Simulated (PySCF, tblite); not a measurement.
# C₃H₁₀N₂SeSi: geometry, infrared bands and NMR shifts

What infrared bands and NMR shifts should C₃H₁₀N₂SeSi (`C=C[Se][Si@@H](N)NC`) show?

Programs: tblite 0.8.0 and PySCF 2.14.0, with density-fitted response routines of our own. Each step states its level of theory. These are calculated values for one molecule in the gas phase, unless marked as measured. Atoms are numbered from 0 throughout.

### Step 1. Starting geometry

17 atoms, charge 0, multiplicity 1; geometry from: force field or distance geometry start.

Bonds of the start (Å): C0–C1 1.34, C1–Se2 1.91, Se2–Si3 2.30, Si3–N4 1.77, Si3–N5 1.80, N5–C6 1.45, C0–H7 1.09, C0–H8 1.09, C1–H9 1.07, Si3–H10 1.47, N4–H11 1.03, N4–H12 1.02, N5–H13 1.02, C6–H14 1.12, C6–H15 1.08, C6–H16 1.10.

### Step 2. Optimising the geometry with GFN2-xTB

Job settings and geometry (Å):

```
{"job": {"kind": "relax", "xc": "GFN2-xTB", "basis": "xTB"}, "charge": 0, "multiplicity": 1}
C      3.925900     0.072300     0.622000
C      2.631400     0.092000     0.281800
Se     1.349600    -1.149900     0.965200
Si    -0.668200    -0.615500     0.004000
N     -1.654000    -2.029100    -0.406100
N     -1.521200     0.466200     1.158400
C     -2.113200     1.550300     0.400100
H      4.365500    -0.637000     1.316500
H      4.568300     0.827700     0.176300
H      2.289700     0.843300    -0.400700
H     -0.475000     0.144100    -1.234900
H     -2.480200    -2.206300     0.190300
H     -1.155000    -2.847800    -0.742600
H     -2.212400    -0.094700     1.658500
H     -1.915600     2.530400     0.913500
H     -1.737000     1.599500    -0.614500
H     -3.205700     1.466500     0.351700
```

Command:

```console
OMP_NUM_THREADS=1 python probes_run.py task.json out
```

This one command runs all jobs of the session in turn.

Output:

```text
step      E/eV     max force
  0    -605.72975    2.178
  1    -605.87681    1.249
  2    -605.95297    0.939
  3    -605.99647    0.761
  4    -606.04017    0.419
  5    -606.07177    0.499
  6    -606.11379    0.495
  7    -606.14671    0.678
  8    -606.17774    0.640
  9    -606.20167    0.417
 10    -606.21749    0.288
 11    -606.22829    0.283
 12    -606.23757    0.271
 13    -606.24641    0.254
 14    -606.25612    0.344
 15    -606.26437    0.286
 16    -606.26964    0.211
 17    -606.27247    0.468
 18    -606.27775    0.286
 19    -606.28132    0.174
 20    -606.28571    0.153
 21    -606.28809    0.169
 22    -606.29286    0.257
 23    -606.29801    0.268
 24    -606.30272    0.182
 25    -606.30551    0.144
 26    -606.30782    0.138
 27    -606.31055    0.140
 28    -606.31320    0.121
 29    -606.31518    0.130
 30    -606.31654    0.121
 31    -606.31797    0.126
 32    -606.31966    0.118
 33    -606.32121    0.085
 34    -606.32230    0.088
 35    -606.32316    0.083
 36    -606.32425    0.099
 37    -606.32591    0.097
 38    -606.32799    0.104
 39    -606.32995    0.105
 40    -606.33171    0.100
 41    -606.33368    0.096
 42    -606.33596    0.128
 43    -606.33825    0.152
 44    -606.33997    0.112
 45    -606.34122    0.078
 46    -606.34238    0.137
 47    -606.34408    0.143
 48    -606.34719    0.180
 49    -606.35064    0.188
 50    -606.35465    0.139
 51    -606.35833    0.153
 52    -606.36170    0.138
 53    -606.36426    0.238
 54    -606.36765    0.162
 55    -606.37191    0.149
 56    -606.37680    0.212
 57    -606.37834    0.125
 58    -606.38151    0.127
 59    -606.38599    0.149
 60    -606.39083    0.218
 61    -606.39567    0.274
 62    -606.38835    0.832
 63    -606.40451    0.185
 64    -606.40799    0.156
 65    -606.41613    0.380
 66    -606.41948    0.161
 67    -606.42223    0.131
 68    -606.42501    0.122
 69    -606.42617    0.103
 70    -606.42751    0.077
 71    -606.42821    0.053
 72    -606.42879    0.066
 73    -606.42948    0.061
 74    -606.43017    0.056
 75    -606.43075    0.054
 76    -606.43126    0.062
 77    -606.43180    0.061
 78    -606.43243    0.064
 79    -606.43303    0.067
 80    -606.43355    0.066
 81    -606.43405    0.064
 82    -606.43471    0.063
 83    -606.43568    0.064
 84    -606.43687    0.075
 85    -606.43792    0.068
 86    -606.43856    0.049
 87    -606.43890    0.039
 88    -606.43916    0.026
 89    -606.43937    0.025
 90    -606.43950    0.024
 91    -606.43960    0.033
 92    -606.43972    0.042
 93    -606.43996    0.047
 94    -606.44027    0.053
 95    -606.44062    0.042
 96    -606.44089    0.038
 97    -606.44109    0.040
 98    -606.44130    0.034
 99    -606.44155    0.043
100    -606.44176    0.046
101    -606.44190    0.038
102    -606.44200    0.038
103    -606.44213    0.037
104    -606.44235    0.050
105    -606.44257    0.040
106    -606.44272    0.023
107    -606.44281    0.021
108    -606.44289    0.025
109    -606.44300    0.031
110    -606.44314    0.028
111    -606.44327    0.024
112    -606.44336    0.024
113    -606.44346    0.022
114    -606.44355    0.024
115    -606.44364    0.028
116    -606.44373    0.034
117    -606.44383    0.030
118    -606.44394    0.029
119    -606.44406    0.023
120    -606.44417    0.019
121    -606.44427    0.026
122    -606.44435    0.025
123    -606.44444    0.025
124    -606.44452    0.022
125    -606.44460    0.019
126    -606.44467    0.020
127    -606.44473    0.023
128    -606.44480    0.028
129    -606.44490    0.034
130    -606.44504    0.040
131    -606.44520    0.040
132    -606.44535    0.037
133    -606.44544    0.023
134    -606.44552    0.035
135    -606.44560    0.035
136    -606.44569    0.014
137    -606.44573    0.014
138    -606.44579    0.013
139    -606.44582    0.016
140    -606.44586    0.019
141    -606.44592    0.024
142    -606.44600    0.030
143    -606.44610    0.025
144    -606.44616    0.012
145    -606.44619    0.009
```

Step by step: (not every step is listed)

| step | energy from step 0 (eV) | largest force (eV/Å) |
| --- | --- | --- |
| 0 | 0.0000 | 2.1782 |
| 1 | -0.1471 | 1.2488 |
| 2 | -0.2232 | 0.9385 |
| 3 | -0.2667 | 0.7609 |
| 4 | -0.3104 | 0.4194 |
| 5 | -0.3420 | 0.4986 |
| 6 | -0.3840 | 0.4951 |
| 7 | -0.4170 | 0.6777 |
| 8 | -0.4480 | 0.6403 |
| 21 | -0.5583 | 0.1695 |
| 34 | -0.5926 | 0.0881 |
| 47 | -0.6143 | 0.1432 |
| 60 | -0.6611 | 0.2185 |
| 73 | -0.6997 | 0.0606 |
| 86 | -0.7088 | 0.0495 |
| 99 | -0.7118 | 0.0427 |
| 112 | -0.7136 | 0.0241 |
| 125 | -0.7149 | 0.0188 |
| 138 | -0.7160 | 0.0127 |
| 140 | -0.7161 | 0.0194 |
| 141 | -0.7162 | 0.0237 |
| 142 | -0.7163 | 0.0300 |
| 143 | -0.7164 | 0.0254 |
| 144 | -0.7164 | 0.0123 |
| 145 | -0.7164 | 0.0086 |

Close pairs (by a distance rule), those that changed most:

| bond | before (Å) | after (Å) | change (Å) |
| --- | --- | --- | --- |
| Si3–N5 | 1.797 | 1.712 | -0.085 |
| Si3–N4 | 1.772 | 1.720 | -0.051 |
| C6–H14 | 1.124 | 1.091 | -0.033 |
| N4–H11 | 1.034 | 1.006 | -0.028 |
| C0–C1 | 1.339 | 1.322 | -0.017 |
| N5–H13 | 1.021 | 1.009 | -0.012 |
| C1–Se2 | 1.911 | 1.900 | -0.011 |
| C1–H9 | 1.071 | 1.081 | +0.010 |

The final coordinates are the input of the step that follows.

### Step 3. Vibrational analysis with GFN2-xTB

Job settings and geometry (Å):

```
{"job": {"kind": "ir", "xc": "GFN2-xTB", "basis": "xTB"}, "charge": 0, "multiplicity": 1}
C      3.745057     0.060980     0.738117
C      2.457167     0.022880     0.442973
Se     1.344849    -1.486804     0.748182
Si    -0.554658    -0.636495    -0.209643
N     -1.630515    -1.978985    -0.200254
N     -1.053736     0.716268     0.713815
C     -2.256164     1.459671     0.428486
H      4.251815    -0.782043     1.177841
H      4.336439     0.941275     0.547147
H      1.937878     0.862937     0.004245
H     -0.216604    -0.098591    -1.534386
H     -2.563552    -1.878626    -0.563051
H     -1.276098    -2.904809    -0.377845
H     -0.820087     0.738454     1.695615
H     -2.154145     2.489462     0.774997
H     -2.414425     1.467447    -0.647484
H     -3.140219     1.019008     0.900796
```

Output:

```text
mode    cm-1     km/mol
  1      16.7      1.68
  2      41.0      0.02
  3      70.4      1.29
  4      94.2      0.67
  5     113.8      0.36
  6     147.1      4.25
  7     165.0      1.28
  8     205.9     10.68
  9     247.7      1.61
 10     266.8     26.68
 11     321.8      4.15
 12     396.9     58.66
 13     460.2    120.03
 14     494.3    154.16
 15     534.4      1.14
 16     568.9      9.32
 17     637.3    227.44
 18     711.5     75.85
 19     777.7     74.49
 20     811.8    232.69
 21     850.3     12.87
 22     919.5    152.68
 23     979.6     28.92
 24     995.4      3.09
 25    1065.3     49.18
 26    1108.9      2.02
 27    1161.6     83.98
 28    1227.2     56.40
 29    1357.6    103.30
 30    1378.0      7.28
 31    1422.2      3.42
 32    1492.3      8.83
 33    1500.2     58.54
 34    1504.2     17.62
 35    1634.9     74.60
 36    2178.0    256.23
 37    2918.9     66.43
 38    2979.0     50.46
 39    3030.9     32.14
 40    3043.4     16.42
 41    3088.8     11.29
 42    3118.7     31.47
 43    3437.6      7.11
 44    3472.9      8.54
 45    3514.1      4.27
```

The strongest bands and the atoms that carry them (share of the mass-weighted mode):

| cm⁻¹ | km/mol | atoms |
| --- | --- | --- |
| 460 | 120.0 | H12 33 %, H11 30 %, N4 17 %, H13 14 % |
| 494 | 154.2 | H13 57 %, N5 11 % |
| 637 | 227.4 | H10 85 % |
| 812 | 232.7 | H11 29 %, Si3 22 %, N4 16 %, H12 12 % |
| 920 | 152.7 | Si3 41 %, N4 36 % |
| 1162 | 84.0 | N5 40 %, C6 34 %, H13 19 % |
| 1358 | 103.3 | H13 49 %, N5 27 % |
| 2178 | 256.2 | H10 97 % |

### Step 4. Shielding tensors: PBE0/pcSseg-1

Settings changed since step 3:

```diff
@@ -1,2 +1,2 @@
-{"job": {"kind": "ir", "xc": "GFN2-xTB", "basis": "xTB"}, "charge": 0, "multiplicity": 1}
+{"job": {"kind": "nmr", "xc": "PBE0", "basis": "pcSseg-1"}, "charge": 0, "multiplicity": 1}
 C      3.745057     0.060980     0.738117
```

Method: GIAO PBE0/pcSseg-1 NMR shielding, non-relativistic, gas phase.

Output:

```text
coarse grid: 64248 points
cycle   1  E = -2919.8793695909  dE = -3.026e-01  |g| = 8.525e-01  |ddm| = 3.853e+00
cycle   2  E = -2919.8415225000  dE =  3.785e-02  |g| = 7.963e-01  |ddm| = 1.047e+00
cycle   3  E = -2919.9504301104  dE = -1.089e-01  |g| = 1.885e-01  |ddm| = 7.679e-01
cycle   4  E = -2919.9582381925  dE = -7.808e-03  |g| = 4.059e-02  |ddm| = 1.963e-01
cycle   5  E = -2919.9585445617  dE = -3.064e-04  |g| = 1.938e-02  |ddm| = 4.370e-02
cycle   6  E = -2919.9586369595  dE = -9.240e-05  |g| = 2.215e-03  |ddm| = 1.514e-02
cycle   7  E = -2919.9586379227  dE = -9.633e-07  |g| = 1.163e-03  |ddm| = 3.153e-03
final grid: 134328 points
cycle   8  E = -2919.9586534373  dE =  2.648e-07  |g| = 1.665e-03  |ddm| = 2.930e-03
cycle   9  E = -2919.9586526798  dE =  7.575e-07  |g| = 2.476e-03  |ddm| = 3.515e-03
cycle  10  E = -2919.9586540458  dE = -1.366e-06  |g| = 2.008e-04  |ddm| = 2.113e-03
cycle  11  E = -2919.9586540554  dE = -9.579e-09  |g| = 2.276e-05  |ddm| = 1.627e-04
cycle  12  E = -2919.9586540555  dE = -1.255e-10  |g| = 5.666e-06  |ddm| = 2.255e-05
converged SCF energy = -2919.9586540555

GIAO shielding tensors (ppm)
atom      isotropic    diamagn.    paramagn.     s11        s22        s33       span
  0 C       62.418     251.678    -189.260    -57.178     84.843    159.589    216.767
  1 C       47.033     258.456    -211.423    -62.745     49.504    154.339    217.084
  2 Se    1784.732    3003.653   -1218.921   1338.133   1717.955   2298.109    959.976
  3 Si     362.675     880.441    -517.765    329.338    371.987    386.702     57.364
  4 N      239.172     318.177     -79.005    215.770    236.019    265.726     49.956
  5 N      225.249     326.281    -101.032    197.797    210.959    266.992     69.195
  6 C      156.695     241.433     -84.738    132.293    150.541    187.251     54.958
  7 H       26.067      30.365      -4.298     22.076     24.126     31.999      9.924
  8 H       25.834      29.145      -3.311     21.588     24.645     31.270      9.682
  9 H       25.168      34.043      -8.875     20.630     23.796     31.079     10.449
 10 H       25.913      31.336      -5.423     23.316     23.468     30.954      7.638
 11 H       30.848      30.344       0.505     23.284     27.049     42.212     18.928
 12 H       30.733      30.796      -0.062     22.683     28.564     40.953     18.270
 13 H       30.867      34.757      -3.891     21.376     31.601     39.624     18.248
 14 H       28.714      27.520       1.194     23.080     26.576     36.486     13.406
 15 H       29.218      29.016       0.202     25.282     27.238     35.135      9.853
 16 H       28.710      27.056       1.653     22.927     26.945     36.258     13.331
```

Wall time 72 s (1 thread of Arm Neoverse N1, shared host); peak memory 0.82 GiB.

The references, computed at this level on geometries of the same kind, shield at (ppm): ¹H TMS 31.72, ¹³C TMS 186.9, ²⁹Si TMS 349.2, ¹⁵N NH3 267.7, ⁷⁷Se Me2Se 1758. Their shielding less the atom's gives the shift. The references are single molecules in the gas phase, so shifts against H2O, NH3, PH3, H3PO4 or CFCl3 are not on the usual liquid scales and can be off by tens of ppm. Atoms listed in one row are averaged.

| atoms | environment | σ (ppm) | δ (ppm) |
| --- | --- | --- | --- |
| C1 | alkene CH | 47.0 | 139.9 |
| C0 | terminal =CH2 carbon | 62.4 | 124.5 |
| C6 | methyl carbon bonded to N | 156.7 | 30.2 |
| H9 | hydrogen on an alkene CH | 25.17 | 6.55 |
| H8 | hydrogen on a terminal =CH2 carbon | 25.83 | 5.88 |
| H10 | hydrogen on a silicon bonded to 2 N, Se | 25.91 | 5.80 |
| H7 | hydrogen on a terminal =CH2 carbon | 26.07 | 5.65 |
| H14, H15, H16 | hydrogen on a methyl carbon bonded to N | 28.88 | 2.84 |
| H11, H12 | hydrogen on a nitrogen bonded to Si | 30.79 | 0.93 |
| H13 | hydrogen on a nitrogen bonded to C, Si | 30.87 | 0.85 |
| Se2 | selenium bonded to C, Si | 1785 | -26 |
| Si3 | silicon bonded to 2 N, Se, H | 362.7 | -13.5 |
| N5 | nitrogen bonded to C, Si, H | 225.2 | 42.5 |
| N4 | nitrogen bonded to Si, 2 H | 239.2 | 28.6 |

The run also stored atomic charges by several schemes (e):

| atoms | Mulliken | IAO | Hirshfeld | ESP fit |
| --- | --- | --- | --- | --- |
| C0 | -0.13 | -0.33 | -0.12 | -0.40 |
| C1 | -0.31 | -0.26 | -0.07 | -0.20 |
| Se2 | -0.32 | -0.07 | -0.04 | -0.13 |
| Si3 | 0.97 | 1.02 | 0.36 | 0.43 |
| N4 | -0.63 | -0.86 | -0.33 | -0.87 |
| N5 | -0.69 | -0.69 | -0.25 | -0.53 |
| C6 | -0.10 | -0.30 | -0.07 | -0.12 |

Mayer bond orders: C0–C1 1.92, C1–Se2 1.05, Se2–Si3 0.88, Si3–N4 1.04, Si3–N5 1.01, N5–C6 0.98.

The fields below are evaluated on a grid from the run's orbitals.

Frontier orbitals at PBE0/pcSseg-1, with the share of their density that lies nearest to each atom:

| orbital | energy (eV) | lies on |
| --- | --- | --- |
| HOMO | -6.14 | Se2 60 %; C0 19 %; C1 8 % |
| LUMO | 0.21 | Se2 17 %; C1 17 %; C0 11 % |

ELF in a plane through or near 9 of the atoms.

Values, 10 rows by 14 columns:
```
0.00 0.00 0.00 0.00 0.00 0.00 0.00 0.00 0.00 0.00 0.00 0.00 0.00 0.00
0.00 0.00 0.00 0.00 0.00 0.00 0.00 0.00 0.00 0.00 0.00 0.00 0.00 0.00
0.00 0.00 0.00 0.00 0.00 0.00 0.00 0.00 0.51 0.99 0.24 0.00 0.00 0.00
0.00 0.00 0.57 0.50 0.02 0.09 0.00 0.44 0.20 0.96 0.16 0.00 0.00 0.00
0.00 0.01 0.93 0.94 0.47 0.94 0.02 0.87 0.74 0.38 0.57 0.07 0.00 0.00
0.00 0.01 0.62 0.70 0.71 0.71 0.54 0.31 0.30 0.02 0.01 0.00 0.00 0.00
0.00 0.00 0.10 0.04 0.17 0.56 0.79 0.18 0.89 0.78 0.78 0.00 0.00 0.00
0.00 0.00 0.00 0.00 0.38 0.85 0.47 0.13 0.92 0.72 0.77 0.00 0.00 0.00
0.00 0.00 0.00 0.00 0.00 0.03 0.00 0.12 0.87 0.02 0.00 0.00 0.00 0.00
0.00 0.00 0.00 0.00 0.00 0.00 0.00 0.00 0.00 0.00 0.00 0.00 0.00 0.00
```
The map spans 13.9 Å across and 11.2 Å up, centred on the molecule. Atoms in the plane (x, y in Å): C0 (-3.8, 0.3), C1 (-2.5, 0.1), Si3 (0.6, -0.7), N4 (1.6, -2.1), C6 (2.3, 1.4), H8 (-4.3, 1.1), H11 (2.5, -2.1), H12 (1.2, -3.0), H14 (2.2, 2.5).

log10 of the density (e/Å³) in the same plane.

Ten even steps from '0' (-4.0) to '9' (1.3):
```
0000000000000000000000000000
0000000000000000000000000000
0000000000000000011000000000
0000000000000001223210000000
0000000000000012445431000000
0001222211111123567542100000
0012344333332345577653200000
0024566555544466779764310000
0124677767654567777764310000
0124679889765577766554210000
0124577777766688654332100000
0023455566777799665431000000
0012344456776667777542000000
0001122345666557888652000000
0000001344555456776542000000
0000000123443346665431000000
0000000012222234443210000000
0000000000000012221000000000
0000000000000000000000000000
0000000000000000000000000000
```
The map spans 13.9 Å across and 11.2 Å up, centred on the molecule. Atoms in the plane (x, y in Å): C0 (-3.8, 0.3), C1 (-2.5, 0.1), Si3 (0.6, -0.7), N4 (1.6, -2.1), C6 (2.3, 1.4), H8 (-4.3, 1.1), H11 (2.5, -2.1), H12 (1.2, -3.0), H14 (2.2, 2.5).

On the surface of density 0.002 e/bohr³ the electrostatic potential runs from -1.04 V near N4 to 1.63 V near H11.

### Step 5. What came out

| quantity | value |
| --- | --- |
| strongest single infrared mode (GFN2-xTB) | 2178 cm⁻¹, 256 km/mol |
| zero-point energy (GFN2-xTB) | 80.7 kcal/mol |
| ¹³C shifts against TMS (PBE0/pcSseg-1) | 139.9, 124.5, 30.2 ppm |
| ¹H shifts against TMS (PBE0/pcSseg-1, means over atoms taken as alike) | 6.55, 5.88, 5.80, 5.65, 2.84, 0.93, 0.85 ppm |
| ⁷⁷Se shifts against Me2Se (PBE0/pcSseg-1) | -26 ppm |
| ²⁹Si shifts against TMS (PBE0/pcSseg-1) | -13.5 ppm |
| ¹⁵N shifts against NH3 (PBE0/pcSseg-1) | 42.5, 28.6 ppm |
| surface potential, least and greatest | -1.04 V and 1.63 V |

Relaxing lowered the energy by 0.716 eV in 145 steps; the close pair that moved most is Si3–N5, from 1.797 to 1.712 Å. No mode is imaginary among the 45: a minimum at this level. The strongest single mode, at 2178 cm⁻¹, moves mainly H10. GFN2-xTB is a fitted tight-binding method: band positions and strengths are rough. Its intensities can rank the bands wrongly. The most deshielded carbon is C1 (alkene CH), at 139.9 ppm: the olefinic region. H9 (hydrogen on an alkene CH) lies farthest downfield among hydrogen, at 6.55 ppm; attached to an sp2 carbon and in the plane of the double bond. At PBE0/pcSseg-1: The largest span, 960 ppm, is at Se2, where the paramagnetic term is -1219 ppm. Spin-orbit coupling is left out, which matters for shieldings and couplings at and beside the heavy atoms.
